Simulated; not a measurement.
# NaAu2: a trial structure relaxed, part 3 of 3

Aim: relax a trial structure of NaAu2 and see where it ends.

DFT PBE, scalar-relativistic, plane waves, PAW.

## Step 4: Full relaxation

The end of the coarse run is the new start.

The input, input.yaml:

```yaml
crystal:
  lattice:
    - [4.9720043986, 3.1e-09, 0.0]
    - [-2.486002202, 4.3058821154, 0.0]
    - [0.0, 0.0, 31.4774896]
  atoms:
    - { symbol: Na, position: [0.0, 0.0, 0.2859186077] }
    - { symbol: Au, position: [0.6666666667, 0.3333333333, 0.2859881435] }
    - { symbol: Au, position: [0.3333333333, 0.6666666667, 0.2858490718] }
  periodic: [true, true, false]
basis:
  ecutwfc: 420
kpoints:
  mp_grid: { grid: [12, 12, 1] }
hamiltonian:
  xc: pbe
scf:
  occupations: { method: gaussian, width: 0.1 }
output:
  forces: true
  stress: true
  eigenvalues: true
  write_density: true
  write_potential: true
  elf: true
  volumetric_format: npy
relax:
  adjacent_minimum: "off"
  f_tol: 0.01
  max_steps: 80
  cell: { stress_2d_tol: 0.02 }
```

Launch:

```
$ dft run input.yaml --threads 1 --pin off --max-ram 2048MiB --backend cpu --events-out ev --progress --plain --runs-dir out
```

The log of the run, shortened:

```text
Warning: RAYON_NUM_THREADS=1 ignored (pool sized by the plan → 1); use --threads N
[...]
Pseudopotentials: kind: paw
Pseudopotential: Na, paw, valence charge 9, recommended cutoff 420 eV (normal), Na.paw
Pseudopotential: Au, paw, valence charge 19, recommended cutoff 420 eV (normal), Au.paw
Functional definition: PBE
[...]
Crystal: 3 atoms, lattice volume = 673.897 Å³
Basis set: ecut = 420 eV, 13191 PW (Γ), exchange–correlation on 72×72×432 points (8 copies of the dense FFT grid, shifted against one another)
[...]
WARN: The input density's exchange-correlation potential varies sharply where the density is thin. Do not read a vacuum level from v_tot or v_xc, or from such a field of the output density. On a cell that repeats whose density bears no net charge and no dipole along the vacuum's axis use [...]
  F+E_penalty+E_count = -27784.71515895 eV   max|allowed force component| = 1.649e-3 eV/Å   (the final SCF, on the basis selected at the relaxed cell)
  cell:  # Å, volume = 670.5832 Å³
    - [4.959763428282634, 3.101191604793811e-9, -1.189093374756224e-82]
    - [-2.4798817168270277, 4.295281124103164, -1.2237441712733876e-82]
    - [-7.528085515448014e-82, -1.3292335939288615e-81, 31.4774896]
  atoms:
    - { symbol: Na, position: [-7.835382195388638e-35, -3.727323635074484e-35, 0.2859186076666666] }
    - { symbol: Au, position: [0.6666666666666665, 0.33333333333333326, 0.2859455060162272] }
    - { symbol: Au, position: [0.33333333333333326, 0.6666666666666665, 0.28589170931710606] }
```

It took 2.2 min on 1 thread of Arm Neoverse V1, shared host; peak memory 0.82 GiB.

Step by step:

```csv
step,energy from step 1 (eV/cell),largest force component (eV/Å),area (Å²)
1,0.0000,0.0043,21.409
2,-0.0004,0.0027,21.348
3,-0.0005,0.0016,21.304
4,-0.0004,0.0016,21.304
```

Step 1 is the start. The plane-wave basis is chosen anew at step 4, where the geometry repeats and the energy can jump.

```csv
,before,after
a (Å),4.972,4.960
b (Å),4.972,4.960
γ (°),120.0,120.0
area (Å²/atom),7.14,7.10
thickness between outermost nuclei (Å),0.00,0.00
shortest distance (Å),2.871,2.864
layer group,p6/mmm (No. 80),p6/mmm (No. 80)
```

Density in a lattice plane of the grid's cell (edges 4.96 and 4.96 Å, at 0.286 of the third edge), which holds Na and Au.

Ten even steps from '0' (0.09 e/Å³) to '9' (20.19 e/Å³):
```
741000000000000000000147
210000000000000000000123
000000000111000000000000
000000012222100000000000
000000134443100000000000
000001356643100000000000
000012466532000000000000
000013455320000000000000
000012332100000000000000
000001111000000011110000
000000000000000123321000
000000000000002355431000
000000000000023566421000
000000000000134665310000
000000000000134443100000
000000000000122221000000
000000000000011100000000
232100000000000000000001
774100000000000000000014
983000000000000000000038
```
Columns run along the first of these edges and rows up along the second, over one cell in 24 and 20 even steps from the bottom left corner. Atoms in the plane (fractional): Na at (1.00, 1.00), Au at (0.67, 0.33), Au at (0.33, 0.67).

ELF in the same plane.

Values, 12 rows by 12 columns:
```
0.54 0.43 0.04 0.24 0.28 0.29 0.29 0.28 0.24 0.04 0.43 0.55
0.24 0.04 0.24 0.34 0.44 0.50 0.44 0.34 0.25 0.04 0.21 0.43
0.09 0.24 0.34 0.50 0.62 0.62 0.50 0.34 0.25 0.08 0.04 0.04
0.24 0.28 0.44 0.62 0.76 0.62 0.44 0.28 0.25 0.25 0.25 0.24
0.24 0.29 0.50 0.62 0.62 0.49 0.30 0.24 0.28 0.34 0.34 0.28
0.23 0.29 0.44 0.50 0.44 0.30 0.23 0.30 0.44 0.50 0.44 0.29
0.24 0.28 0.34 0.34 0.28 0.24 0.30 0.49 0.62 0.62 0.50 0.29
0.24 0.24 0.25 0.25 0.25 0.28 0.44 0.62 0.76 0.62 0.44 0.28
0.09 0.04 0.04 0.08 0.25 0.34 0.50 0.62 0.62 0.50 0.34 0.24
0.24 0.43 0.21 0.04 0.25 0.34 0.44 0.50 0.44 0.34 0.24 0.04
0.54 0.55 0.43 0.04 0.24 0.28 0.29 0.29 0.28 0.24 0.04 0.43
0.16 0.54 0.24 0.09 0.24 0.24 0.23 0.24 0.24 0.09 0.24 0.54
```
Columns run along the first of these edges and rows up along the second, over one cell in 12 and 12 even steps from the bottom left corner. Atoms in the plane (fractional): Na at (1.00, 1.00), Au at (0.67, 0.33), Au at (0.33, 0.67).

Both are smooth fields of the valence electrons: close to the nuclei they are not physical.

## Step 5: Summary of results

The summary covers parts 1 to 3. Changes of volume or cell count from the first structure of part 1.

```
                              quantity                                 value
symmetry at the end (tolerance 0.05 Å)           layer group p6/mmm (No. 80)
                          relaxed cell  a = 4.960 Å, b = 4.960 Å, γ = 120.0°
                                  area                          7.10 Å²/atom
    thickness between outermost nuclei                                0.00 Å
              energy over the elements                         +0.12 eV/atom
                       gap on the mesh                          none (metal)
```

The symmetry goes from layer group p-3m1 (No. 72) to layer group p6/mmm (No. 80) (read at 0.05 Å; 0.001 Å gives p-3m1 (No. 72)), and the area per atom grows by 12.2 % from the first guess. The formation energy is positive, so the separate elements lie lower. No finished test with a distortion of lower symmetry is shown, so the end may be a saddle point. The runs treat Au without spin-orbit coupling. 
